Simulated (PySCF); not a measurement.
# MoBr₆ (-2): ligand-field states

What do calculations give for the ligand-field states of MoBr₆ (-2)?

Programs: PySCF 2.14.0, with routines of our own; each step states its level. All values are computed. Atoms count from 0.

### 1 The starting structure

7 atoms, charge -2, states of the metal's open shell are computed; geometry from: model geometry, bond lengths from ionic radii.

### 2 Ligand-field states: state-averaged CASSCF in water

The job: settings as JSON, then the geometry in Å.

```
{"job": {"kind": "lf", "basis": {"metal": "x2c-TZVPall", "ligand": "x2c-SVPall"}, "nevpt": true, "solvent": "water"}, "charge": -2, "metal": "Mo", "open_shell": "d2"}
Mo     0.000000     0.000000     0.000000
Br     1.774838    -1.024703     1.449150
Br     0.000000     2.049406     1.449150
Br    -1.774838    -1.024703     1.449150
Br     1.774838     1.024703    -1.449150
Br    -1.774838     1.024703    -1.449150
Br    -0.000000    -2.049406    -1.449150
```

With the program's defaults for keys left out, this is: state-averaged CASSCF of the metal d shell, SC-NEVPT2 on the averaged canonical orbitals, state-interaction spin-orbit coupling.

On the command line:

```
$ OMP_NUM_THREADS=1 python lf_run.py task.json out
```

This one command runs all jobs of the session in turn.

The log of the run:

```text
basis functions 255, electrons 254, active (2e, 5o)
stage 1: DIIS on the effective Fock matrix, level shift 0.30
cycle   1  E = -19668.2699636880  dE = -1.967e+04  max|g| = 1.239e+00
cycle   2  E = -19668.0527959854  dE =  2.172e-01  max|g| = 1.473e+00
cycle   3  E = -19669.7966245467  dE = -1.744e+00  max|g| = 7.709e-01
cycle   4  E = -19670.4959842470  dE = -6.994e-01  max|g| = 3.944e-01
cycle   5  E = -19670.5764043065  dE = -8.042e-02  max|g| = 2.333e-01
cycle   6  E = -19670.6199892210  dE = -4.358e-02  max|g| = 7.286e-02
cycle   7  E = -19670.6204965675  dE = -5.073e-04  max|g| = 9.673e-02
cycle   8  E = -19670.6261150704  dE = -5.619e-03  max|g| = 6.191e-02
cycle   9  E = -19670.6278026427  dE = -1.688e-03  max|g| = 4.158e-02
cycle  10  E = -19670.6287125672  dE = -9.099e-04  max|g| = 2.308e-02
cycle  11  E = -19670.6288838230  dE = -1.713e-04  max|g| = 1.751e-02
...
cycle  34  E = -19670.6291292013  dE = -2.202e-08  max|g| = 2.425e-04
cycle  35  E = -19670.6291292171  dE = -1.581e-08  max|g| = 2.120e-04
cycle  36  E = -19670.6291292259  dE = -8.815e-09  max|g| = 1.903e-04
cycle  37  E = -19670.6291292326  dE = -6.658e-09  max|g| = 1.725e-04
cycle  38  E = -19670.6291292373  dE = -4.769e-09  max|g| = 1.588e-04
cycle  39  E = -19670.6291292412  dE = -3.820e-09  max|g| = 1.465e-04
cycle  40  E = -19670.6291292441  dE = -2.980e-09  max|g| = 1.360e-04
stage 2: quasi-Newton rotations from the point of smallest gradient
cycle  42  E = -19670.6291292439  dE =  2.110e-10  max|g| = 1.679e-04
cycle  43  E = -19670.6291292641  dE = -2.018e-08  max|g| = 1.395e-05
cycle  44  E = -19670.6291292647  dE = -5.675e-10  max|g| = 4.620e-06
converged average energy = -19670.6291292647

 mult deg   label        CASSCF/cm-1   NEVPT2/cm-1
   3   3   3T1g                0.0           0.0
   1   3   1T2g             9114.3        7648.6
   1   2   1Eg              9348.8        7831.4
   1   1   1A1g            21384.6       17651.8
   3   3   3T2g            22452.3       25655.1
   3   1   3P              29699.4       30357.8
   3   1   3P              29688.2       30361.2
   3   1   3P              29688.7       30361.9
   1   3   1T2g            30950.7       32234.9
   1   1   1G              33477.8       34182.4
   1   1   1G              33478.1       34183.1
   1   1   1G              33488.9       34183.2
   3   1   3A2g            46851.7       51438.3
   1   2   1Eg             55461.8       57611.8
   1   1   1A1g            65311.2       63880.6

spin-orbit levels / cm-1
      0.00  x1  3T1g 0.99
      0.09  x1  3T1g 0.99
     15.90  x2  3T1g 0.99
     15.98  x1  3T1g 0.99
    941.30  x1  3T1g 1.00
    941.37  x2  3T1g 1.00
   1324.06  x1  3T1g 1.00
   8175.35  x3  1T2g 0.99
   8376.76  x1  1Eg 0.99
   8376.77  x1  1Eg 0.99
  18200.37  x1  1A1g 0.99
  25766.22  x1  3T2g 1.00
  25949.82  x1  3T2g 0.99
  25949.84  x1  3T2g 0.99
  25950.18  x1  3T2g 0.99
  26318.66  x1  3T2g 0.99
  26319.20  x1  3T2g 0.99
  26323.42  x1  3T2g 0.99
  26323.80  x1  3T2g 0.99
  26323.83  x1  3T2g 0.99
  30396.49  x1  3P 0.33 3P 0.33 3P 0.33
  30631.13  x1  3P 0.50 3P 0.49
  30631.46  x1  3P 0.50 3P 0.49
  30633.56  x1  3P 0.50 3P 0.50
  30981.59  x1  3P 0.46 3P 0.45 1T2g 0.08
  30981.86  x1  3P 0.46 3P 0.45 1T2g 0.08
  30983.12  x1  3P 0.46 3P 0.46 1T2g 0.08
  31174.19  x1  3P 0.66 3P 0.17 3P 0.17
  31176.11  x1  3P 0.49 3P 0.49
  32904.76  x1  1T2g 0.92 3P 0.04 3P 0.04
```

It took 2.3 min on 1 thread of Arm Neoverse V2, shared host; peak memory 0.96 GiB.

Warnings kept with the result: strongly covalent, metal-shell active space is small for this complex.

In short:

```csv
quantity,value
spin-orbit constant ζ,508 cm⁻¹
```

Powder susceptibility:

```csv
T (K),χT (cm³ K/mol),μ(eff)
2,0.028,0.48
5,0.070,0.75
10,0.121,0.98
20,0.160,1.13
30,0.176,1.19
50,0.198,1.26
75,0.221,1.33
100,0.244,1.40
150,0.287,1.52
200,0.331,1.63
250,0.374,1.73
300,0.416,1.82
```

### 3 Ligand-field states: state-averaged CASSCF (polar angle and twist at [50, 60]°) in water

The job: settings as JSON, then the geometry in Å.

```
{"job": {"kind": "lf", "basis": {"metal": "x2c-TZVPall", "ligand": "x2c-SVPall"}, "nevpt": true, "solvent": "water", "reuse": true}, "charge": -2, "metal": "Mo", "open_shell": "d2"}
Mo     0.000000     0.000000     0.000000
Br     1.665169    -0.961386     1.613397
Br     0.000000     1.922772     1.613397
Br    -1.665169    -0.961386     1.613397
Br     1.665169     0.961386    -1.613397
Br    -1.665169     0.961386    -1.613397
Br    -0.000000    -1.922772    -1.613397
```

Level: state-averaged CASSCF of the metal d shell, SC-NEVPT2 on the averaged canonical orbitals, state-interaction spin-orbit coupling.

The log of the run:

```text
basis functions 255, electrons 254, active (2e, 5o)
start from the orbitals of the previous structure
stage 1: DIIS on the effective Fock matrix, level shift 0.30
cycle   1  E = -19668.1053674396  dE = -1.967e+04  max|g| = 8.932e+00
cycle   2  E = -19670.4237208884  dE = -2.318e+00  max|g| = 4.069e-01
cycle   3  E = -19670.5777784521  dE = -1.541e-01  max|g| = 1.326e-01
cycle   4  E = -19670.5899637570  dE = -1.219e-02  max|g| = 1.294e-01
cycle   5  E = -19670.6040614985  dE = -1.410e-02  max|g| = 6.581e-02
cycle   6  E = -19670.6092098186  dE = -5.148e-03  max|g| = 1.877e-02
cycle   7  E = -19670.6097000772  dE = -4.903e-04  max|g| = 9.379e-03
cycle   8  E = -19670.6099142106  dE = -2.141e-04  max|g| = 5.228e-03
cycle   9  E = -19670.6099759206  dE = -6.171e-05  max|g| = 2.978e-03
cycle  10  E = -19670.6099969008  dE = -2.098e-05  max|g| = 1.989e-03
...
cycle  33  E = -19670.6100101025  dE = -1.492e-10  max|g| = 2.424e-05
cycle  34  E = -19670.6100101026  dE = -1.455e-10  max|g| = 2.066e-05
cycle  35  E = -19670.6100101028  dE = -1.528e-10  max|g| = 1.767e-05
cycle  36  E = -19670.6100101029  dE = -1.382e-10  max|g| = 1.382e-05
cycle  37  E = -19670.6100101030  dE = -6.912e-11  max|g| = 1.213e-05
cycle  38  E = -19670.6100101030  dE = -2.547e-11  max|g| = 1.252e-05
cycle  39  E = -19670.6100101029  dE =  6.548e-11  max|g| = 1.359e-05
cycle  40  E = -19670.6100101028  dE =  1.019e-10  max|g| = 1.496e-05
stage 2: quasi-Newton rotations from the point of smallest gradient
cycle  42  E = -19670.6100101032  dE = -2.110e-10  max|g| = 1.064e-05
cycle  43  E = -19670.6100101033  dE = -1.128e-10  max|g| = 4.189e-06
converged average energy = -19670.6100101033

 mult deg   label        CASSCF/cm-1   NEVPT2/cm-1
   3   2   3Eg                 0.0           0.0
   3   1   3A2g              225.6         127.5
   1   1   1A1g             8913.3        7469.6
   1   2   1Eg              9052.0        7604.3
   1   2   1Eg              9687.5        8078.1
   1   1   1A1g            21529.0       17750.0
   3   1   3A1g            22409.6       25812.8
   3   2   3Eg             22855.3       26098.7
   3   1   3A2g            29018.1       30124.6
   3   2   3Eg             30363.5       30982.4
   1   2   1Eg             31060.5       32479.1
   1   1   1A1g            31195.6       32577.3
   1   1   1A2g            33491.7       34347.3
   1   2   1Eg             33941.5       34636.6
   3   1   3A2g            47540.4       52147.3
   1   2   1Eg             56038.8       58237.6
   1   1   1A1g            65787.3       64407.0

spin-orbit levels / cm-1
      0.00  x1  3Eg 0.99
      0.03  x1  3Eg 0.99
    137.57  x1  3Eg 0.58 3A2g 0.42
    137.60  x1  3Eg 0.58 3A2g 0.42
    197.52  x1  3A2g 0.66 3Eg 0.33
   1014.59  x2  3A2g 0.58 3Eg 0.42
   1037.22  x1  3Eg 1.00
   1396.57  x1  3Eg 0.66 3A2g 0.33
   8046.01  x1  1A1g 0.99
   8172.04  x1  1Eg 0.99
   8172.08  x1  1Eg 0.99
   8657.75  x1  1Eg 0.99
   8657.79  x1  1Eg 0.99
  18336.84  x1  1A1g 0.99
  26138.21  x1  3A1g 0.55 3Eg 0.45
  26246.39  x1  3A1g 0.84 3Eg 0.14
  26246.43  x1  3A1g 0.84 3Eg 0.14
  26387.24  x1  3Eg 1.00
  26584.03  x1  3Eg 0.55 3A1g 0.44
  26675.97  x1  3Eg 0.85 3A1g 0.14
  26676.01  x1  3Eg 0.85 3A1g 0.14
  26870.38  x2  3Eg 0.99
  30511.52  x1  3A2g 0.86 3Eg 0.12
  30651.48  x1  3A2g 0.91 3Eg 0.07
  30651.51  x1  3A2g 0.91 3Eg 0.07
  31286.67  x1  3Eg 0.99
  31343.92  x1  3Eg 0.84 3A2g 0.10 1A1g 0.05
  31501.91  x1  3Eg 0.86 1Eg 0.09 3A2g 0.05
  31502.06  x1  3Eg 0.86 1Eg 0.09 3A2g 0.05
  31749.24  x1  3Eg 0.95
```

Run time: 2 min. Hardware: 1 thread of Arm Neoverse V2, shared host; peak memory 0.9 GiB.

Warnings kept with the result: strongly covalent, metal-shell active space is small for this complex.

In short:

```csv
quantity,value
spin-orbit constant ζ,508 cm⁻¹
```

Powder susceptibility:

```csv
T (K),χT (cm³ K/mol),μ(eff)
2,0.078,0.79
20,0.108,0.93
100,0.221,1.33
300,0.411,1.81
```

### 4 Ligand-field states: state-averaged CASSCF (polar angle and twist at [59, 60]°) in water

The job: settings as JSON, then the geometry in Å.

```
{"job": {"kind": "lf", "basis": {"metal": "x2c-TZVPall", "ligand": "x2c-SVPall"}, "nevpt": true, "solvent": "water", "reuse": true}, "charge": -2, "metal": "Mo", "open_shell": "d2"}
Mo     0.000000     0.000000     0.000000
Br     1.863245    -1.075745     1.292746
Br     0.000000     2.151490     1.292746
Br    -1.863245    -1.075745     1.292746
Br     1.863245     1.075745    -1.292746
Br    -1.863245     1.075745    -1.292746
Br    -0.000000    -2.151490    -1.292746
```

Level: state-averaged CASSCF of the metal d shell, SC-NEVPT2 on the averaged canonical orbitals, state-interaction spin-orbit coupling.

The log of the run:

```text
basis functions 255, electrons 254, active (2e, 5o)
start from the orbitals of the previous structure
stage 1: DIIS on the effective Fock matrix, level shift 0.30
cycle   1  E = -19664.2020261599  dE = -1.966e+04  max|g| = 1.615e+01
cycle   2  E = -19670.0896480364  dE = -5.888e+00  max|g| = 6.754e-01
cycle   3  E = -19670.4922986669  dE = -4.027e-01  max|g| = 2.297e-01
cycle   4  E = -19670.5352861979  dE = -4.299e-02  max|g| = 2.320e-01
cycle   5  E = -19670.5845697467  dE = -4.928e-02  max|g| = 1.525e-01
cycle   6  E = -19670.6103823905  dE = -2.581e-02  max|g| = 3.931e-02
cycle   7  E = -19670.6135906611  dE = -3.208e-03  max|g| = 2.137e-02
cycle   8  E = -19670.6143638962  dE = -7.732e-04  max|g| = 1.458e-02
cycle   9  E = -19670.6146702691  dE = -3.064e-04  max|g| = 1.163e-02
cycle  10  E = -19670.6148008115  dE = -1.305e-04  max|g| = 8.917e-03
...
cycle  32  E = -19670.6149083861  dE =  4.964e-08  max|g| = 5.962e-04
cycle  33  E = -19670.6149082593  dE =  1.267e-07  max|g| = 6.777e-04
cycle  34  E = -19670.6149080946  dE =  1.648e-07  max|g| = 7.653e-04
cycle  35  E = -19670.6149078740  dE =  2.206e-07  max|g| = 8.621e-04
cycle  36  E = -19670.6149074550  dE =  4.190e-07  max|g| = 1.002e-03
stage 2: quasi-Newton rotations from the point of smallest gradient
cycle  38  E = -19670.6149087120  dE = -2.073e-07  max|g| = 4.663e-04
cycle  39  E = -19670.6149089233  dE = -2.113e-07  max|g| = 1.290e-04
cycle  40  E = -19670.6149089386  dE = -1.529e-08  max|g| = 4.360e-05
cycle  41  E = -19670.6149089413  dE = -2.707e-09  max|g| = 1.064e-05
cycle  42  E = -19670.6149089414  dE = -1.055e-10  max|g| = 1.840e-06
converged average energy = -19670.6149089414

 mult deg   label        CASSCF/cm-1   NEVPT2/cm-1
   3   1   3A2g                0.0           0.0
   3   2   3Eg               299.1         161.4
   1   2   1Eg              9093.0        7587.0
   1   1   1A1g             9474.2        7877.0
   1   2   1Eg              9669.3        8046.6
   1   1   1A1g            21618.3       17799.6
   3   2   3Eg             22642.5       25884.2
   3   1   3A1g            23086.0       26207.0
   3   2   3Eg             29688.5       30467.0
   3   1   3A2g            30578.5       31127.7
   1   2   1Eg             31152.0       32465.6
   1   1   1A1g            31336.1       32592.2
   1   2   1Eg             33789.6       34480.2
   1   1   1A2g            33977.7       34647.1
   3   1   3A2g            47568.8       52066.0
   1   2   1Eg             56062.8       58169.0
   1   1   1A1g            65819.0       64350.0

spin-orbit levels / cm-1
      0.00  x1  3A2g 0.68 3Eg 0.32
     37.74  x1  3A2g 0.58 3Eg 0.41
     37.78  x1  3A2g 0.58 3Eg 0.41
    214.27  x1  3Eg 0.99
    214.31  x1  3Eg 0.99
   1019.62  x1  3Eg 1.00
   1037.56  x2  3Eg 0.59 3A2g 0.41
   1405.57  x1  3Eg 0.68 3A2g 0.32
   8099.00  x2  1Eg 0.99
   8383.32  x1  1A1g 0.99
   8573.24  x2  1Eg 0.99
  18329.19  x1  1A1g 0.99
  26074.44  x1  3Eg 0.80 3A1g 0.20
  26216.36  x1  3Eg 0.99
  26235.67  x1  3Eg 0.80 3A1g 0.19
  26235.74  x1  3Eg 0.80 3A1g 0.19
  26457.37  x1  3Eg 0.99
  26457.38  x1  3Eg 0.99
  26790.14  x1  3A1g 0.80 3Eg 0.19
  26790.24  x1  3A1g 0.80 3Eg 0.19
  26820.28  x1  3A1g 0.79 3Eg 0.20
  30609.40  x1  3Eg 0.91 3A2g 0.08
  30724.79  x1  3Eg 0.99
  30905.99  x1  3Eg 0.89 3A2g 0.10
  30906.00  x1  3Eg 0.89 3A2g 0.10
  31121.71  x1  3Eg 0.90 1Eg 0.07
  31121.72  x1  3Eg 0.90 1Eg 0.07
  31599.99  x1  3A2g 0.84 1A1g 0.10 3Eg 0.07
  31681.30  x1  3A2g 0.83 3Eg 0.14
  31681.32  x1  3A2g 0.83 3Eg 0.14
```

It took 2 min on 1 thread of Arm Neoverse V2, shared host; peak memory 0.89 GiB.

Warnings kept with the result: strongly covalent, metal-shell active space is small for this complex; spin Hamiltonian not valid, low-lying orbital states.

From this job:

```csv
quantity,value
spin-orbit constant ζ,508 cm⁻¹
```

Powder susceptibility:

```csv
T (K),χT (cm³ K/mol),μ(eff)
2,0.014,0.33
20,0.125,1.00
100,0.241,1.39
300,0.414,1.82
```

### 5 Ligand-field states: state-averaged CASSCF (polar angle and twist at [54.7356, 45]°) in water

The job: settings as JSON, then the geometry in Å.

```
{"job": {"kind": "lf", "basis": {"metal": "x2c-TZVPall", "ligand": "x2c-SVPall"}, "nevpt": true, "solvent": "water", "reuse": true}, "charge": -2, "metal": "Mo", "open_shell": "d2"}
Mo     0.000000     0.000000     0.000000
Br     1.893404    -0.784274     1.449150
Br    -0.267501     2.031873     1.449150
Br    -1.625903    -1.247599     1.449150
Br     1.893404     0.784274    -1.449150
Br    -1.625903     1.247599    -1.449150
Br    -0.267501    -2.031873    -1.449150
```

With the program's defaults for keys left out, this is: state-averaged CASSCF of the metal d shell, SC-NEVPT2 on the averaged canonical orbitals, state-interaction spin-orbit coupling.

The log of the run:

```text
basis functions 255, electrons 254, active (2e, 5o)
start from the orbitals of the previous structure
stage 1: DIIS on the effective Fock matrix, level shift 0.30
cycle   1  E = -19665.5916837475  dE = -1.967e+04  max|g| = 8.259e+00
cycle   2  E = -19670.1970352664  dE = -4.605e+00  max|g| = 5.307e-01
cycle   3  E = -19670.5449220516  dE = -3.479e-01  max|g| = 1.684e-01
cycle   4  E = -19670.5814878648  dE = -3.657e-02  max|g| = 1.616e-01
cycle   5  E = -19670.6100486094  dE = -2.856e-02  max|g| = 6.912e-02
cycle   6  E = -19670.6185904696  dE = -8.542e-03  max|g| = 1.934e-02
cycle   7  E = -19670.6197398347  dE = -1.149e-03  max|g| = 1.270e-02
cycle   8  E = -19670.6202296923  dE = -4.899e-04  max|g| = 6.249e-03
cycle   9  E = -19670.6203568203  dE = -1.271e-04  max|g| = 3.304e-03
cycle  10  E = -19670.6203884012  dE = -3.158e-05  max|g| = 2.290e-03
...
cycle  35  E = -19670.6204150571  dE = -2.023e-09  max|g| = 2.203e-04
cycle  36  E = -19670.6204150931  dE = -3.598e-08  max|g| = 1.797e-04
cycle  37  E = -19670.6204151339  dE = -4.078e-08  max|g| = 1.233e-04
cycle  38  E = -19670.6204151338  dE =  1.201e-10  max|g| = 1.374e-04
cycle  39  E = -19670.6204151323  dE =  1.484e-09  max|g| = 1.445e-04
cycle  40  E = -19670.6204151176  dE =  1.466e-08  max|g| = 1.645e-04
stage 2: quasi-Newton rotations from the point of smallest gradient
cycle  42  E = -19670.6204151700  dE = -3.606e-08  max|g| = 5.263e-05
cycle  43  E = -19670.6204151797  dE = -9.768e-09  max|g| = 2.028e-05
cycle  44  E = -19670.6204151802  dE = -4.693e-10  max|g| = 2.087e-05
cycle  45  E = -19670.6204151806  dE = -4.256e-10  max|g| = 4.338e-06
converged average energy = -19670.6204151806

 mult deg   label        CASSCF/cm-1   NEVPT2/cm-1
   3   2   3E                  0.0           0.0
   3   1   3A2              1031.6        1291.8
   1   1   1A1              8859.9        7250.7
   1   2   1E               9224.9        7740.9
   1   2   1E               9986.4        8745.2
   1   1   1A1             21437.2       17865.3
   3   2   3E              21774.3       24897.2
   3   1   3A1             22187.8       25424.4
   3   2   3E              29055.2       29662.9
   3   1   3A2             29062.9       29835.2
   1   2   1E              30214.6       31380.1
   1   1   1A1             30724.4       31989.6
   1   2   1E              32770.3       33439.3
   1   1   1A2             33204.0       33884.7
   3   1   3A2             45316.6       49843.0
   1   2   1E              53891.0       55973.7
   1   1   1A1             63773.5       62224.8

spin-orbit levels / cm-1
      0.00  x2  3E 1.00
    305.87  x2  3E 0.91 3A2 0.09
    554.09  x1  3E 0.79 3A2 0.21
    904.54  x1  3E 1.00
   1876.18  x2  3A2 0.91 3E 0.09
   2014.99  x1  3A2 0.79 3E 0.21
   7752.42  x1  1A1 0.99
   8248.69  x1  1E 0.99
   8248.70  x1  1E 0.99
   9246.10  x1  1E 0.99
   9246.11  x1  1E 0.99
  18380.04  x1  1A1 0.99
  25099.61  x1  3E 0.90 3A1 0.10
  25184.86  x1  3E 0.99
  25298.85  x1  3E 0.91 3A1 0.09
  25298.87  x1  3E 0.91 3A1 0.09
  25529.48  x2  3E 0.99
  25931.62  x1  3A1 0.90 3E 0.09
  25931.66  x1  3A1 0.90 3E 0.09
  25969.15  x1  3A1 0.90 3E 0.10
  29732.82  x1  3E 0.78 3A2 0.21
  29903.59  x1  3E 0.99
  29988.91  x1  3E 0.69 3A2 0.30
  29988.95  x1  3E 0.69 3A2 0.30
  30282.72  x2  3E 0.77 3A2 0.14 1E 0.09
  30399.09  x1  3A2 0.75 3E 0.20 1A1 0.05
  30511.95  x1  3A2 0.53 3E 0.45
  30511.97  x1  3A2 0.53 3E 0.45
  32025.93  x1  1E 0.91 3E 0.07
  32025.95  x1  1E 0.91 3E 0.07
```

Wall time 2.2 min (1 thread of Arm Neoverse V2, shared host); peak memory 0.89 GiB.

Warnings kept with the result: strongly covalent, metal-shell active space is small for this complex.

Key values:

```csv
quantity,value
spin-orbit constant ζ,503 cm⁻¹
```

Powder susceptibility:

```csv
T (K),χT (cm³ K/mol),μ(eff)
2,0.108,0.93
20,0.137,1.05
100,0.266,1.46
300,0.494,1.99
```

[end of part 1 of 2]
